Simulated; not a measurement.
# Al4Ni3Pd: properties of a relaxed candidate, part 4 of 4

The task, for Al4Ni3Pd: compute bands, density of states and charges, tighten the relaxation, compute its phonons and see how the gap depends on the level of theory.

DFT PBE, scalar-relativistic, plane waves, PAW.

## Step 8: Level of theory: r2SCAN

File input.yaml:

```yaml
crystal:
  lattice:
    - [4.1439582, 0.0, 0.0]
    - [0.0, 4.1439582, 0.0]
    - [0.0, 0.0, 5.9459083]
  atoms:
    - { symbol: Al, position: [0.5, 0.0, 0.739191] }
    - { symbol: Al, position: [0.5, 0.0, 0.260809] }
    - { symbol: Al, position: [0.0, 0.5, 0.739191] }
    - { symbol: Al, position: [0.0, 0.5, 0.260809] }
    - { symbol: Ni, position: [0.0, 0.0, 0.5] }
    - { symbol: Ni, position: [0.0, 0.0, 0.0] }
    - { symbol: Ni, position: [0.5, 0.5, 0.5] }
    - { symbol: Pd, position: [0.5, 0.5, 0.0] }
basis:
  ecutwfc: 500
kpoints:
  mp_grid: { grid: [10, 10, 6] }
  band_path:
    path:
      - [[0.0, 0.0, 0.0], [0.0, 0.5, 0.0], [0.5, 0.5, 0.0], [0.0, 0.0, 0.0], [0.0, 0.0, 0.5], [0.0, 0.5, 0.5], [0.5, 0.5, 0.5], [0.0, 0.0, 0.5]]
      - [[0.0, 0.5, 0.0], [0.0, 0.5, 0.5]]
      - [[0.5, 0.5, 0.0], [0.5, 0.5, 0.5]]
    npoints: 14
hamiltonian:
  xc: r2scan
scf:
  occupations: { method: gaussian, width: 0.1 }
  n_extra_bands: 20
output:
  forces: true
  stress: true
  eigenvalues: true
  populations: true
  dos: { projected: true, de: 0.02, nscf_kmesh: { grid: [12, 12, 8] } }
  bader: true
  write_density: true
  write_potential: true
  elf: true
  volumetric_format: npy
```

Started as:

```
> dft run input.yaml --threads 4 --pin off --max-ram 8192MiB --backend cpu --events-out ev --progress --plain --runs-dir out
```

What it wrote:

```text
Warning: RAYON_NUM_THREADS=4 ignored (pool sized by the plan → 4); use --threads N
scf.n_extra_bands = 20 over 42 filled bands (N_el = 84.0): the run solves 62 bands
Engine: dft, x86_64-unknown-linux-gnu
Pseudopotentials: kind: paw
Pseudopotential: Al, paw, valence charge 3, recommended cutoff 500 eV (meta_gga), Al.paw
Pseudopotential: Ni, paw, valence charge 18, recommended cutoff 500 eV (meta_gga), Ni.paw
Pseudopotential: Pd, paw, valence charge 18, recommended cutoff 500 eV (meta_gga), Pd.paw
Functional definition: r2SCAN
  parameter k0 = 0.174
  parameter k1 = 0.065
  parameter a1 = 4.9479
  exchange = r2scan_x(k0 = k0, k1 = k1, a1 = a1)
  correlation = r2scan_c
Crystal: 8 atoms, lattice volume = 102.105 Å³
Basis set: ecut = 500 eV, 2565 PW (Γ), exchange–correlation on 128×128×180 points (64 copies of the dense FFT grid, shifted against one another)
Bands: 62, of which v1, the nominal top of the filled ones, is band 42 counted from 1 (41 counted from 0)
Symmetry: 16 space group operations
Space group: P4/mmm (ITA 123), of the structure as read, at distance tolerance 4.7e-5 Å
k-points: 84 of 600
Non-local potential: Al, projectors of the file, l = 0: 2, l = 1: 2, l = 2: 1
Non-local potential: Ni, projectors of the file, l = 0: 3, l = 1: 2, l = 2: 3, l = 3: 1
Non-local potential: Pd, projectors of the file, l = 0: 2, l = 1: 2, l = 2: 2, l = 3: 1
PAW form: soft (Blöchl's): semilocal exchange-correlation on the pseudo side does not see the compensation charge
PAW frozen core: Al, regenerated for the run's functional (the file was generated under x = pbe(κ = 0.804, μ = 0.2195149727645171), c = pbe(β = 0.06672455060314922))
PAW frozen core: Ni, regenerated for the run's functional (the file was generated under x = pbe(κ = 0.804, μ = 0.2195149727645171), c = pbe(β = 0.06672455060314922))
PAW frozen core: Pd, regenerated for the run's functional (the file was generated under x = pbe(κ = 0.804, μ = 0.2195149727645171), c = pbe(β = 0.06672455060314922))
PAW one-centre angular grid: Al, 302 points (default); XC on 160 Gauss nodes
PAW one-centre angular grid: Ni, 590 points (default); XC on 160 Gauss nodes
PAW one-centre angular grid: Pd, 590 points (default); XC on 160 Gauss nodes
Initial density: superposition of atomic densities (neutral atoms: chi_scale 0, normalization atom), corrected by the library's trained network
Initial wavefunctions: pseudopotential atomic-orbital guess
Functional: x = r2scan, c = r2scan; τ floored in thin density (d = 2e-4 eV/Å³)
SCF iter   1: F=—  HF=-26688.714051 eV  |F-HF|=—  |Δ(HF+E_count)|=         —  Δρ=2.94e-2  dr2=7.09e-1  dr2_τ=1.83e-1  ethr=1.77e-3  ⟨swp⟩=5.4  Hψ=21212  notcnv=0  defer=569
preconditioner: auto → Kerker (q_TF=auto, 2.641 Å⁻¹)  [metal: Δε(μ)=0.024 eV  Ē_g=10.820 eV  σ=0.100 eV  W_gap=0.14  n_scr=36 (ndim 8)  ℏωp=26.5 eV  f_vac=0.000  D(μ)=3.18/eV (n_scr^D=20)]
SCF iter   2: F=—  HF=-26688.956752 eV  |F-HF|=—  |Δ(HF+E_count)|=   2.43e-1  Δρ=3.20e-2  dr2=6.58e-1  dr2_τ=5.99e-3  ethr=8.44e-4  ⟨swp⟩=3.0  Hψ=8635  notcnv=0  defer=1138
SCF iter   3: F=—  HF=-26688.871284 eV  |F-HF|=—  |Δ(HF+E_count)|=   8.55e-2  Δρ=7.25e-3  dr2=5.03e-2  dr2_τ=4.12e-4  ethr=7.84e-4  ⟨swp⟩=2.3  Hψ=5906  notcnv=0  defer=1138
SCF iter   4: F=—  HF=-26688.868960 eV  |F-HF|=—  |Δ(HF+E_count)|=   2.32e-3  Δρ=9.89e-3  dr2=8.04e-2  dr2_τ=2.69e-4  ethr=5.99e-5  ⟨swp⟩=2.0  Hψ=8065  notcnv=0  defer=1138
SCF iter   5: F=—  HF=-26688.861700 eV  |F-HF|=—  |Δ(HF+E_count)|=   7.26e-3  Δρ=2.28e-3  dr2=3.37e-3  dr2_τ=5.62e-5  ethr=5.99e-5  ⟨swp⟩=2.0  Hψ=5642  notcnv=0  defer=1138
SCF iter   6: F=—  HF=-26688.861958 eV  |F-HF|=—  |Δ(HF+E_count)|=   2.58e-4  Δρ=1.87e-3  dr2=2.62e-3  dr2_τ=3.10e-5  ethr=4.01e-6  ⟨swp⟩=2.2  Hψ=6862  notcnv=0  defer=1138
SCF iter   7: F=—  HF=-26688.862647 eV  |F-HF|=—  |Δ(HF+E_count)|=   6.89e-4  Δρ=4.07e-3  dr2=1.29e-2  dr2_τ=4.39e-5  ethr=3.12e-6  ⟨swp⟩=2.0  Hψ=6975  notcnv=0  defer=1138  recentre
SCF iter   8: F=—  HF=-26688.861604 eV  |F-HF|=—  |Δ(HF+E_count)|=   1.04e-3  Δρ=6.48e-4  dr2=2.42e-4  dr2_τ=8.85e-7  ethr=3.12e-6  ⟨swp⟩=2.0  Hψ=5480  notcnv=0  defer=1138
SCF iter   9: F=—  HF=-26688.861663 eV  |F-HF|=—  |Δ(HF+E_count)|=   5.92e-5  Δρ=1.35e-4  dr2=1.34e-5  dr2_τ=8.68e-7  ethr=2.89e-7  ⟨swp⟩=2.0  Hψ=5713  notcnv=0  defer=1138
SCF iter  10: F=—  HF=-26688.861661 eV  |F-HF|=—  |Δ(HF+E_count)|=   1.97e-6  Δρ=4.05e-5  dr2=1.83e-6  dr2_τ=2.45e-8  ethr=1.60e-8  ⟨swp⟩=2.0  Hψ=7519  notcnv=0  defer=1138
SCF iter  11: F=—  HF=-26688.861662 eV  |F-HF|=—  |Δ(HF+E_count)|=   1.41e-7  Δρ=6.98e-5  dr2=3.33e-6  dr2_τ=3.44e-8  ethr=2.18e-9  ⟨swp⟩=2.0  Hψ=5605  notcnv=0  defer=1138
SCF iter  12: F=—  HF=-26688.861661 eV  |F-HF|=—  |Δ(HF+E_count)|=   2.64e-7  Δρ=1.73e-5  dr2=1.94e-7  dr2_τ=2.65e-9  ethr=2.18e-9  ⟨swp⟩=2.0  Hψ=4940  notcnv=0  defer=1138
SCF iter  13: F=-26688.861661 eV  HF=-26688.861661 eV  |F-HF|=1.52e-8  |Δ(HF+E_count)|=   1.99e-8  Δρ=4.50e-6  dr2=1.77e-8  dr2_τ=2.77e-10  ethr=1.19e-10  ⟨swp⟩=16.5  Hψ=41424  notcnv=0
SCF 1 converged in 13 iterations: F = -26688.861661 eV  dr2 = 1.77e-8
NSCF: frozen V_eff on 129 k-points
NSCF: frozen V_eff on 140 k-points
SCF converged after 13 iterations
Free energy (F): -26688.861661 eV
Harris-Foulkes:  -26688.861661 eV  (|F-HF|=1.52e-8)
Internal energy: -26688.844363 eV  (E = F + TS)
E sigma→0 (E₀):  -26688.853012 eV
Entropy (-TS):   -0.017298 eV (-2.162 meV/atom)
Fermi energy:    14.027250 eV
--- Per-component energies (eV) ---
  E_band       = -1321.422234
  E_kinetic    = 1471.359897
  E_local      = -15954.386250  (includes V_loc(G=0)·N_el)
  E_nonlocal   = 2183.918778
  E_hartree    = 6856.471195
  E_xc         = -548.468238
  E_vxc        = -718.060188  (∫ρ·V_xc dr)
  E_paw        = -10609.818559  (= ΣΔE_a)
  E_vpaw       = -2067.505585  (= ΣTr[D̂ρ^β])
  E_aug_tail   = 0.000808  (compensation charges beyond the density's cutoff)
  E_vtau       = 50.306015  (kinetic-family band-sum trace: ∫τ·v_τ [+ j·A + Jᵃ·Aᵃ] dr)
  E_ewald      = -10086.329270
  E_core_change = -1.592725  (= ΣΔE_core)
  E_smearing   = -0.017298  (= −TS)
  E_closure    = -0.000000  (closes the sum)
  Σ components = -26688.861661   (vs F -26688.861661, Δ=0.00e0)
--- Forces (eV/Å), atoms counted from 1 ---
  atom   1  Al     0.00000000     0.00000000    -0.01239207
  atom   2  Al     0.00000000     0.00000000     0.01239207
  atom   3  Al     0.00000000     0.00000000    -0.01239207
  atom   4  Al     0.00000000     0.00000000     0.01239207
  atom   5  Ni    -0.00000000     0.00000000     0.00000000
  atom   6  Ni    -0.00000000     0.00000000     0.00000000
  atom   7  Ni     0.00000000     0.00000000     0.00000000
  atom   8  Pd     0.00000000     0.00000000     0.00000000
  max |Σ_I F_I| component: 1.73e-18 eV/Å
--- Stress (GPa, compression-positive) ---
       -4.748702       0.000000       0.000000
        0.000000      -4.748702       0.000000
        0.000000       0.000000      -4.781115
  P = ⅓ Tr σ = -4.7595 GPa (-47.595 kbar)
--- Band table (eV; the first three rows and the last of 84) ---
  k-point 0: bands = ["-92.8617", "-92.8565", "-92.6849", "-73.8274", "-51.8103", "-51.8103", "-51.7918", "-51.7918", "-51.7857", "-51.7801", "-51.6354", "-51.6158", "-51.6158", "-38.7501", "-38.7239", "-38.7239", "2.5872", "6.8217", "6.8237", "7.7333", "8.7825", "8.7825", "9.3672", "9.4788", "9.5864", "10.8900", "11.0586", "11.0586", "11.0730", "11.1619", "11.1619", "11.9244", "11.9244", "12.3080", "12.4151", "12.4151", "12.4979", "12.8902", "12.9675", "13.0125", "13.2981", "15.7949", "16.1412", "16.2012", "16.2012", "16.7252", "17.5013", "18.7124", "18.7124", "19.0450", "19.2053", "19.6872", "19.6872", "22.1500", "22.1956", "22.4698", "22.5139", "24.4015", "24.4015", "25.2409", "25.2409", "25.9985"]
  k-point 1: bands = ["-92.8617", "-92.8565", "-92.6849", "-73.8274", "-51.8103", "-51.8103", "-51.7919", "-51.7919", "-51.7857", "-51.7800", "-51.6355", "-51.6158", "-51.6158", "-38.7501", "-38.7239", "-38.7239", "2.7154", "5.6523", "7.7714", "7.9545", "8.8008", "8.8008", "9.3044", "9.5946", "9.6272", "10.6995", "10.6995", "10.9465", "11.0604", "11.4713", "11.4713", "12.0924", "12.0924", "12.3084", "12.4148", "12.4148", "12.4952", "12.6918", "12.9684", "13.0113", "13.3759", "15.6427", "15.6427", "15.7133", "16.1983", "16.6792", "17.4892", "18.1137", "19.3664", "19.3664", "19.3836", "19.9326", "19.9326", "22.1000", "22.5905", "22.7100", "23.3672", "23.3672", "23.4308", "25.0826", "26.3794", "26.3794"]
  k-point 2: bands = ["-92.8617", "-92.8565", "-92.6849", "-73.8274", "-51.8103", "-51.8103", "-51.7919", "-51.7919", "-51.7857", "-51.7798", "-51.6358", "-51.6158", "-51.6158", "-38.7502", "-38.7239", "-38.7239", "3.0937", "4.6110", "7.8572", "8.7100", "8.8409", "8.8409", "9.1700", "9.6114", "10.0443", "10.4032", "10.4032", "11.0348", "11.1495", "11.6669", "11.6669", "12.1565", "12.1565", "12.1908", "12.3096", "12.4899", "12.8258", "12.8258", "12.9704", "13.0088", "13.7624", "14.6794", "14.6794", "15.6088", "16.2504", "16.3496", "16.6047", "17.4746", "20.2232", "20.2232", "20.2439", "21.0372", "21.0372", "22.0321", "22.1782", "22.1782", "22.7119", "23.5152", "24.0794", "24.6961", "24.7624", "24.7624"]
  k-point 83: bands = ["-92.8614", "-92.8568", "-92.6849", "-73.8273", "-51.8121", "-51.8121", "-51.7903", "-51.7903", "-51.7851", "-51.7802", "-51.6359", "-51.6160", "-51.6160", "-38.7499", "-38.7254", "-38.7254", "6.9793", "6.9793", "7.5358", "7.8411", "7.8411", "8.0662", "8.0752", "8.3045", "9.9987", "10.0357", "10.2207", "10.2207", "10.9767", "11.4750", "11.4832", "11.5723", "11.5723", "11.8122", "11.8186", "12.1028", "12.1262", "12.1262", "12.2280", "12.2280", "13.2855", "13.2939", "13.2958", "13.4442", "18.5271", "18.7541", "18.7541", "18.9467", "18.9955", "19.0664", "19.0664", "19.5456", "25.1383", "25.4531", "25.6261", "25.8186", "25.8186", "26.0578", "26.0578", "26.1784", "26.1784", "26.5797"]
--- Löwdin populations: 8 sites ---
  site symbol       q [e]
     0     Al      3.3429
     1     Al      3.3429
     2     Al      3.3429
     3     Al      3.3429
     4     Ni     17.5071
     5     Ni     17.5174
     6     Ni     17.5323
     7     Pd     17.3521
  spilling = 0.008567 (of n_electrons = 84.000000)
--- Bader charges: 8 sites ---
  site symbol  charge [e]  shift [e]
     0     Al      1.7521     0.0012
     1     Al      1.7521     0.0012
     2     Al      1.7521     0.0012
     3     Al      1.7521     0.0012
     4     Ni     -1.8614     0.0014
     5     Ni     -1.2404     0.0010
     6     Ni     -1.7346     0.0014
     7     Pd     -2.1720     0.0009
  estimated error of the sums over rays = 9.1e-4 e
```

Wall time 69 s (4 threads of Intel Xeon Platinum 8259CL at 2.50GHz (Skylake/Cascade Lake), shared host); peak memory 1.2 GiB.

Site by site:

```tsv
atom	Löwdin electrons	Bader charge (e)	Bader volume (Å³)
Al1	3.34	+1.75	6.6
Al2	3.34	+1.75	6.6
Al3	3.34	+1.75	6.6
Al4	3.34	+1.75	6.6
Ni5	17.51	-1.86	18.5
Ni6	17.52	-1.24	16.7
Ni7	17.53	-1.73	17.9
Pd8	17.35	-2.17	22.5
```

The Löwdin counts miss 0.72 of the 84 electrons, which the atomic orbitals do not span, so they are no charges.

From bands.tsv, the levels nearest the Fermi level at the path's corners, in eV from the Fermi level:

| point | band 39 | band 40 | band 41 | band 42 | band 43 | band 44 | band 45 | band 46 |
| --- | --- | --- | --- | --- | --- | --- | --- | --- |
| Γ | -1.06 | -1.01 | -0.73 | 1.77 | 2.11 | 2.17 | 2.17 | 2.70 |
| X | -1.44 | -1.18 | -0.72 | -0.59 | 1.03 | 1.17 | 2.61 | 3.10 |
| M | -1.55 | -1.55 | -1.18 | -1.01 | -0.69 | -0.61 | 1.63 | 1.76 |
| Γ | -1.06 | -1.01 | -0.73 | 1.77 | 2.11 | 2.17 | 2.17 | 2.70 |
| Z | -0.62 | -0.62 | -0.07 | -0.07 | 0.53 | 0.90 | 1.58 | 2.25 |
| R | -1.98 | -1.90 | 2.03 | 2.11 | 2.21 | 2.27 | 2.28 | 2.64 |
| A | -1.80 | -1.80 | -0.74 | -0.73 | -0.73 | -0.58 | 4.50 | 4.73 |
| Z | -0.62 | -0.62 | -0.07 | -0.07 | 0.53 | 0.90 | 1.58 | 2.25 |
| X | -1.44 | -1.18 | -0.72 | -0.59 | 1.03 | 1.17 | 2.61 | 3.10 |
| R | -1.98 | -1.90 | 2.03 | 2.11 | 2.21 | 2.27 | 2.28 | 2.64 |
| M | -1.55 | -1.55 | -1.18 | -1.01 | -0.69 | -0.61 | 1.63 | 1.76 |
| A | -1.80 | -1.80 | -0.74 | -0.73 | -0.73 | -0.58 | 4.50 | 4.73 |

Counts of states by energy window (eV from the Fermi level), total and by projection:

```csv
from,to,total,Al 3s,Al 3p,Ni 4s,Ni 3d,Pd 4d
-8,-7,1.84,0.64,0.73,0.15,0.09,0.20
-7,-6,3.11,0.78,0.90,0.11,0.35,0.92
-6,-5,3.79,0.35,1.00,0.13,0.40,1.87
-5,-4,6.15,0.22,1.37,0.15,1.12,3.21
-4,-3,6.51,0.18,1.58,0.09,3.16,1.39
-3,-2,13.10,0.11,1.27,0.14,10.29,1.05
-2,-1,9.98,0.04,0.56,0.08,8.76,0.36
-1,0,4.55,0.11,0.99,0.14,2.87,0.31
0,1,2.27,0.15,0.93,0.06,0.82,0.13
1,2,1.32,0.11,0.59,0.11,0.28,0.06
2,3,2.94,0.61,0.62,0.61,0.47,0.09
3,4,3.26,0.94,0.98,0.35,0.40,0.09
4,5,2.98,0.73,1.14,0.28,0.25,0.06
5,6,3.45,0.54,1.67,0.31,0.21,0.06
```

Below -8 eV lie 35 or so more states.

Density in a lattice plane of the grid's cell (edges 4.14 and 5.95 Å, at 0.500 of the third edge), which holds Al and Ni and Pd.

Ten even steps from '0' (0.06 e/Å³) to '9' (50.72 e/Å³):
```
0000001121100000
0000000010000000
0000000000000000
0000000000000000
0000000000000000
0000000000000000
0000000000000000
0000000000000000
0000000242000000
0000001595100000
0000000242000000
0000000000000000
0000000000000000
0000000000000000
0000000000000000
0000000000000000
0000000000000000
0000000010000000
0000001121100000
0000001222100000
```
Columns run along the first of these edges and rows up along the second, over one cell in 16 and 20 even steps from the bottom left corner. Atoms in the plane (fractional): Al at (0.00, 0.74), Al at (0.00, 0.26), Ni at (0.50, 0.50), Pd at (0.50, 0.00).

ELF in the same plane.

Ten even steps from ' ' (0.02) to '@' (0.68):
```
****++==--++##******##++--==++**
++****++====**######**====++****
..::++##++==--==++==--==++##++::
    ..****++----::----++****..  
      ==##**++==--==++**##==    
      ++##**==--::--==**##++    
  ..==##**==::::::::::==**##==..
==++####++------==------++####++
######**--::==**##**==::--**####
######++::--++%%@@%%++--::++####
######**--::==**##**==::--**####
==++####++------==------++####++
  ..==##**==::::::::::==**##==..
      ++##**==--::--==**##++    
      ==##**++==--==++**##==    
    ..****++----::----++****..  
..::++##++==--==++==--==++##++::
++****++====**######**====++****
****++==--++##******##++--==++**
****++----**##++--++##**----++**
```
Columns run along the first of these edges and rows up along the second, over one cell in 16 and 20 even steps from the bottom left corner. Atoms in the plane (fractional): Al at (0.00, 0.74), Al at (0.00, 0.26), Ni at (0.50, 0.50), Pd at (0.50, 0.00).

Both are smooth fields of the valence electrons: close to the nuclei they are not physical.

The highest ELF values outside the cores: 0.53 on the Al–Al line, 1.4 Å from Al; 0.51 in the shell around Al, 1.0 Å from Al.

## Step 9: The same system, input altered

File input.yaml:

```yaml
crystal:
  lattice:
    - [4.1439582, 0.0, 0.0]
    - [0.0, 4.1439582, 0.0]
    - [0.0, 0.0, 5.9459083]
  atoms:
    - { symbol: Al, position: [0.5, 0.0, 0.739191] }
    - { symbol: Al, position: [0.5, 0.0, 0.260809] }
    - { symbol: Al, position: [0.0, 0.5, 0.739191] }
    - { symbol: Al, position: [0.0, 0.5, 0.260809] }
    - { symbol: Ni, position: [0.0, 0.0, 0.5] }
    - { symbol: Ni, position: [0.0, 0.0, 0.0] }
    - { symbol: Ni, position: [0.5, 0.5, 0.5] }
    - { symbol: Pd, position: [0.5, 0.5, 0.0] }
basis:
  ecutwfc: 500
kpoints:
  mp_grid: { grid: [10, 10, 6] }
hamiltonian:
  xc: r2scan
  pseudopotentials: { kind: nc }
scf:
  occupations: { method: gaussian, width: 0.1 }
  max_iter: 50
output:
  forces: true
  eigenvalues: true
  stress: true
magnetization:
  spin_polarized: true
  spin_orbit: true
```

Started as:

```
> dft run input.yaml --threads 4 --pin off --max-ram 8192MiB --backend cpu --events-out ev --progress --plain --runs-dir out
```

What it wrote:

```text
Error: 2 input errors — fix all and re-run
  1. inconsistent input (magnetization.spin_orbit, magnetization.noncollinear): true requires noncollinear: true — spin–orbit coupling acts on 2-spinor wavefunctions; set both flags
  2. inconsistent input (magnetization.spin_orbit, hamiltonian.pseudopotentials.kind): true requires a fully-relativistic hamiltonian.pseudopotentials.kind (nc_fr or paw_fr), or kind: all_electron without datasets and paw, which then solves Dirac's equation on LAPW. paw_fr resolves this project's PAW files (source: dft) by j as it reads them
```

It took 0.03 s on 4 threads of Intel Xeon Platinum 8259CL at 2.50GHz (Skylake/Cascade Lake), shared host; peak memory 0.042 GiB.

## Step 10: Why it ended so

The run ended at the input check. It says: «2 input errors — fix all and re-run 1. inconsistent input (magnetization.spin_orbit, magnetization.noncollinear): true requires noncollinear: true — spin–orbit coupling acts on 2-spinor wavefunctions; set both flags»

The suspect setting: magnetization.spin_orbit is true. The potentials chosen hold no spin-orbit term, or the run isn't non-collinear.

Remedy: delete magnetization.spin_orbit (the default then holds).

## Step 11: Comparison of the levels of theory

```tsv
level	gap (eV)	pressure (GPa)	CPU time	against the first
PBE	0.00	0.0	3.2 min	× 1
r2SCAN	0.00	-4.8	4.5 min	× 1.4
```

All at the geometry relaxed with the first.

## Step 12: Summary of results

This closing draws on all 4 parts.

| quantity | value |
| --- | --- |
| gap | none (metal) |
| states at the Fermi level | 3.31 per eV per cell |
| Bader charges | Al +1.65, Ni -1.73 to -1.18, Pd -2.07 e |
| highest frequency on the q mesh | 367 cm⁻¹ |
| zero-point energy | 38.9 meV/atom |
| S and C_V at 300 K | 3.44 and 2.73 k_B/atom |
| gap (r2SCAN) | none (metal) |
| states at the Fermi level (r2SCAN) | 3.17 per eV per cell |
| Bader charges (r2SCAN) | Al +1.75, Ni -1.86 to -1.24, Pd -2.17 e |

In words: It comes out metallic. Of the projected weight within 0.25 eV of the Fermi level, the largest part is Ni 3d (48 %) and Al 3p (36 %). Bader charges go up to 2.1 e. On the 2×2×1 q mesh all modes are real. The q mesh is coarse, so values between its points are rough. At 300 K the heat capacity has reached 91 % of the Dulong–Petit value, so most modes are already excited. All levels find a metal. At this fixed cell r2SCAN gives -4.8 GPa, so it would relax to a smaller volume. Spin polarisation is off in the runs that give these values; a magnetic solution could lie lower. For a metal these values are sensitive to the k mesh.
